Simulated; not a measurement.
This script makes vertical energies of changing the electron count of CH6B2S, SMILES BCBS with the Python package of the program (0.2.0).

The script, `ch6b2s.py`:
```python
import dft


def single_point(molecule, charge=0, unpaired=0):
    calc = molecule.calculation().basis(gaussian="def2-SVPD").functional("R2SCAN0")
    if charge:
        calc = calc.charge(charge)
    if unpaired:
        calc = calc.spin("collinear", total=unpaired)
    report = calc.run(threads=1, backend="cpu").report
    if report["published_state_doubts"]:
        print("  doubts:", report["published_state_doubts"])
    return report["free_energy_ev"]

ch6b2s = (
    dft.Crystal.molecule()
    .atom("B", (-0.776, 1.2737, -0.0446))
    .atom("C", (-0.2968, 0.0609, 0.757))
    .atom("B", (0.9319, -0.5635, 0.0048))
    .atom("S", (0.9707, -2.3155, -0.6466))
    .atom("H", (-1.2262, 1.1774, -1.1768))
    .atom("H", (-0.8409, 2.4034, 0.445))
    .atom("H", (0.0314, 0.3835, 1.7825))
    .atom("H", (-1.0655, -0.6727, 0.8274))
    .atom("H", (1.952, 0.0916, -0.0833))
    .atom("H", (0.4026, -1.89, -1.8624))
)

parent = single_point(ch6b2s, 0, 0)
cation = single_point(ch6b2s, 1, 1)
print(f"E(N)   = {parent:.5f} eV")
print(f"E(N-1) = {cation:.5f} eV  (1 unpaired)")
print(f"vertical ionisation energy {cation - parent:.3f} eV")
anion = single_point(ch6b2s, -1, 1)
print(f"E(N+1) = {anion:.5f} eV  (1 unpaired)")
print(f"vertical electron affinity {parent - anion:.3f} eV" + ("" if anion < parent else " (unbound in this basis)"))
print(f"fundamental gap IP - EA = {cation + anion - 2 * parent:.3f} eV")
```

What does it cost to change the electron count at this fixed geometry?

At this unrelaxed geometry removing an electron costs 9.26 eV and adding one releases 0.68 eV.

What the script printed:

```console
$ python ch6b2s.py
E(N)   = -13314.42298 eV
E(N-1) = -13305.16220 eV  (1 unpaired)
vertical ionisation energy 9.261 eV
E(N+1) = -13315.09904 eV  (1 unpaired)
vertical electron affinity 0.676 eV
fundamental gap IP - EA = 8.585 eV
```

What to keep in mind:
- Total energies depend on the basis set; only differences at equal settings carry meaning.
- The geometry is a force-field or estimated start, not a minimum of this method, and the basis set is short of its limit. All parts are taken at fixed geometry, without zero-point energy. At an unrelaxed start these energies can be a whole eV from those at the minimum, and a small affinity can change sign.
- Run time: 46 s on 1 thread of Arm Neoverse V1 (shared host), peak memory 0.44 GiB.
